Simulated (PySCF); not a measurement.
# C2H10OSSi2: NMR shifts at several levels of theory, part 2 of 2

PySCF 2.14.0. Atoms count from 0. The steps go on from the part before.

## Step 7: Nuclear shieldings: PBE0/pcSseg-1

Job settings and geometry (Å):

```
{"job": {"kind": "nmr", "xc": "PBE0", "basis": "pcSseg-1", "pop": false}, "charge": 0, "multiplicity": 1}
C     -2.628349     0.389352     0.816585
C     -1.338680    -0.286449     0.404956
O     -0.245732     0.151958     1.186515
Si     0.728042     1.448528     0.837280
S      1.693410     1.163588    -1.062550
Si     2.352792    -0.860550    -0.712943
H     -3.474255    -0.006928     0.234371
H     -2.830733     0.216674     1.884030
H     -2.580733     1.476520     0.648575
H     -1.135119    -0.115023    -0.668914
H     -1.416077    -1.377104     0.544984
H      1.711123     1.500267     1.948693
H     -0.019756     2.732793     0.699488
H      3.444374    -1.121681    -1.693496
H      2.868993    -0.999106     0.680920
H      1.247334    -1.837781    -0.934060
```

Level: GIAO PBE0/pcSseg-1 NMR shielding, non-relativistic, gas phase.

The log of the run:

```text
coarse grid: 14336 points
cycle   1  E = -1133.9497470466  dE =  3.081e-01  |g| = 6.742e-01  |ddm| = 3.471e+00
cycle   2  E = -1133.8209486724  dE =  1.288e-01  |g| = 1.070e+00  |ddm| = 1.478e+00
cycle   3  E = -1134.0359894902  dE = -2.150e-01  |g| = 1.196e-01  |ddm| = 1.008e+00
cycle   4  E = -1134.0388444699  dE = -2.855e-03  |g| = 4.102e-02  |ddm| = 1.545e-01
cycle   5  E = -1134.0392688492  dE = -4.244e-04  |g| = 4.798e-03  |ddm| = 5.036e-02
cycle   6  E = -1134.0392731135  dE = -4.264e-06  |g| = 1.457e-03  |ddm| = 7.159e-03
final grid: 122944 points
cycle   7  E = -1134.0859941024  dE = -2.188e-05  |g| = 9.791e-03  |ddm| = 2.439e-02
cycle   8  E = -1134.0859756141  dE =  1.849e-05  |g| = 1.415e-02  |ddm| = 1.485e-02
cycle   9  E = -1134.0860115920  dE = -3.598e-05  |g| = 1.392e-03  |ddm| = 9.242e-03
cycle  10  E = -1134.0860120002  dE = -4.082e-07  |g| = 1.727e-04  |ddm| = 1.384e-03
cycle  11  E = -1134.0860120079  dE = -7.703e-09  |g| = 2.689e-05  |ddm| = 2.194e-04
cycle  12  E = -1134.0860120081  dE = -1.810e-10  |g| = 7.817e-06  |ddm| = 4.324e-05
converged SCF energy = -1134.0860120081

GIAO shielding tensors (ppm)
atom      isotropic    diamagn.    paramagn.     s11        s22        s33       span
  0 C      166.300     246.765     -80.465    148.428    166.471    184.001     35.574
  1 C      125.242     245.810    -120.568     91.939    116.166    167.621     75.681
  2 O      277.259     398.319    -121.060    228.750    266.564    336.463    107.713
  3 Si     363.973     880.319    -516.345    313.504    369.043    409.372     95.868
  4 S      785.496    1061.070    -275.574    669.132    820.436    866.921    197.788
  5 Si     401.824     879.510    -477.686    360.119    389.149    456.205     96.086
  6 H       30.312      27.676       2.636     26.259     27.229     37.449     11.191
  7 H       29.891      27.941       1.950     26.164     27.768     35.742      9.579
  8 H       29.921      29.466       0.455     25.476     29.596     34.692      9.215
  9 H       27.436      33.215      -5.778     21.910     29.459     30.939      9.029
 10 H       27.621      31.206      -3.585     22.225     27.742     32.896     10.671
 11 H       26.121      29.185      -3.065     21.874     24.581     31.907     10.034
 12 H       25.818      29.298      -3.480     21.487     24.549     31.418      9.932
 13 H       26.591      28.005      -1.414     22.761     24.128     32.882     10.121
 14 H       26.622      29.082      -2.460     23.374     24.663     31.829      8.455
 15 H       26.725      30.408      -3.683     22.412     25.933     31.828      9.416
```

Run time: 19 s. Hardware: 1 thread of Arm Neoverse V1, shared host; peak memory 0.84 GiB.

In short: δ C1 59.2, C0 18.1, O2 57.3, Si3 -12.0, H11 5.30, H13 4.62 ppm (means over like atoms).

## Step 8: Nuclear shieldings: mPW1PW91/pcSseg-1

Settings changed since step 7:

```diff
@@ -1,2 +1,2 @@
-{"job": {"kind": "nmr", "xc": "PBE0", "basis": "pcSseg-1", "pop": false}, "charge": 0, "multiplicity": 1}
+{"job": {"kind": "nmr", "xc": "mPW1PW91", "basis": "pcSseg-1", "pop": false}, "charge": 0, "multiplicity": 1}
 C     -2.628349     0.389352     0.816585
```

Level: GIAO mPW1PW91/pcSseg-1 NMR shielding, non-relativistic, gas phase.

The log of the run:

```text
coarse grid: 14336 points
cycle   1  E = -1134.5186441642  dE =  3.076e-01  |g| = 6.892e-01  |ddm| = 3.471e+00
cycle   2  E = -1134.3831984765  dE =  1.354e-01  |g| = 1.096e+00  |ddm| = 1.502e+00
cycle   3  E = -1134.6085144307  dE = -2.253e-01  |g| = 1.214e-01  |ddm| = 1.027e+00
cycle   4  E = -1134.6114739625  dE = -2.960e-03  |g| = 4.191e-02  |ddm| = 1.581e-01
cycle   5  E = -1134.6119173441  dE = -4.434e-04  |g| = 4.804e-03  |ddm| = 5.147e-02
cycle   6  E = -1134.6119216104  dE = -4.266e-06  |g| = 1.524e-03  |ddm| = 7.201e-03
final grid: 122944 points
cycle   7  E = -1134.6573094548  dE = -2.552e-05  |g| = 6.915e-03  |ddm| = 2.299e-02
cycle   8  E = -1134.6573001128  dE =  9.342e-06  |g| = 1.006e-02  |ddm| = 1.046e-02
cycle   9  E = -1134.6573182030  dE = -1.809e-05  |g| = 9.875e-04  |ddm| = 6.539e-03
cycle  10  E = -1134.6573184058  dE = -2.028e-07  |g| = 1.495e-04  |ddm| = 9.821e-04
cycle  11  E = -1134.6573184115  dE = -5.660e-09  |g| = 2.661e-05  |ddm| = 1.777e-04
cycle  12  E = -1134.6573184116  dE = -1.774e-10  |g| = 8.026e-06  |ddm| = 3.930e-05
converged SCF energy = -1134.6573184116

GIAO shielding tensors (ppm)
atom      isotropic    diamagn.    paramagn.     s11        s22        s33       span
  0 C      165.266     246.720     -81.454    147.572    165.375    182.851     35.279
  1 C      124.324     245.928    -121.604     91.144    115.277    166.551     75.406
  2 O      277.186     398.662    -121.476    229.541    266.654    335.361    105.820
  3 Si     362.913     880.442    -517.529    312.630    368.231    407.879     95.249
  4 S      783.438    1061.321    -277.884    667.737    817.235    865.341    197.603
  5 Si     399.590     879.597    -480.007    358.403    387.198    453.169     94.766
  6 H       30.361      27.710       2.651     26.336     27.292     37.454     11.118
  7 H       29.938      27.976       1.962     26.233     27.834     35.747      9.514
  8 H       29.971      29.527       0.444     25.561     29.653     34.698      9.137
  9 H       27.496      33.341      -5.846     21.984     29.500     31.003      9.019
 10 H       27.681      31.289      -3.607     22.318     27.791     32.935     10.616
 11 H       26.215      29.268      -3.053     21.981     24.666     31.997     10.016
 12 H       25.923      29.395      -3.471     21.602     24.651     31.517      9.915
 13 H       26.686      28.054      -1.368     22.867     24.226     32.966     10.098
 14 H       26.708      29.175      -2.467     23.451     24.766     31.908      8.457
 15 H       26.809      30.524      -3.715     22.506     26.024     31.897      9.391
```

Wall time 19 s (1 thread of Arm Neoverse V1, shared host); peak memory 0.84 GiB.

In short: δ C1 59.2, C0 18.3, O2 56.1, Si3 -12.1, H11 5.25, H13 4.58 ppm (means over like atoms).

## Step 9: Side by side: NMR shifts

Shifts (ppm) of some atoms, chosen among heavy atoms and hydrogens apart, means over like atoms, with basis size and wall time:

| run | C1 | H11 | H13 | O2 | Si3 | Si5 | S4 | functions | time |
| --- | --- | --- | --- | --- | --- | --- | --- | --- | --- |
| KT2/pcSseg-1 | 60.7 | 5.51 | 4.70 | 71.7 | -12.3 | -52.1 | -248 | 173 | 30 s |
| KT3/pcSseg-1 | 60.5 | 5.26 | 4.52 | 68.1 | -16.3 | -50.7 | -253 | 173 | 30 s |
| B97-D/pcSseg-1 | 61.2 | 5.31 | 4.58 | 66.7 | -16.6 | -48.5 | -260 | 173 | 30 s |
| B3LYP/pcSseg-1 | 60.5 | 5.22 | 4.54 | 63.6 | -15.6 | -50.4 | -278 | 173 | 19 s |
| PBE0/pcSseg-1 | 59.2 | 5.30 | 4.62 | 57.3 | -12.0 | -49.8 | -290 | 173 | 19 s |
| mPW1PW91/pcSseg-1 | 59.2 | 5.25 | 4.58 | 56.1 | -12.1 | -48.8 | -291 | 173 | 19 s |

## Step 10: Summary of results

This closing draws on all 2 parts.

| quantity | value |
| --- | --- |
| point group | C1 |
| rotational constants (main isotopes) | 2.91, 1.05, 0.91 GHz |
| ¹³C shifts against TMS (KT2/pcSseg-1) | 60.7, 18.5 ppm |
| ¹H shifts against TMS (KT2/pcSseg-1, means over atoms taken as alike) | 5.51, 4.70, 3.90, 1.21 ppm |
| ¹⁷O shifts against H2O (KT2/pcSseg-1) | 71.7 ppm |
| ²⁹Si shifts against TMS (KT2/pcSseg-1) | -12.3, -52.1 ppm |
| ³³S shifts against CS2 (KT2/pcSseg-1) | -248 ppm |
| range of the shift of S4 | -291 to -248 ppm |

**Reading.** Single values in the summary come from the first run of each kind that ended normally (KT2/pcSseg-1), which need not be the best level. The optimisation took 32 steps and gained 0.362 eV; among the close pairs (by a distance rule), O2–Si3 changed most, from 1.604 to 1.659 Å. C1 (sp3 CH2 bonded to O) lies farthest downfield among carbon, at 60.7 ppm; deshielded by the electronegative neighbour. At KT2/pcSseg-1: Shielding is most anisotropic at S4 (span 199 ppm, paramagnetic term -296 ppm). In ppm, S4 moves most: its shift spreads over 42 ppm, from -291 (mPW1PW91/pcSseg-1) to -248 (KT2/pcSseg-1). Part of that comes from the computed reference.
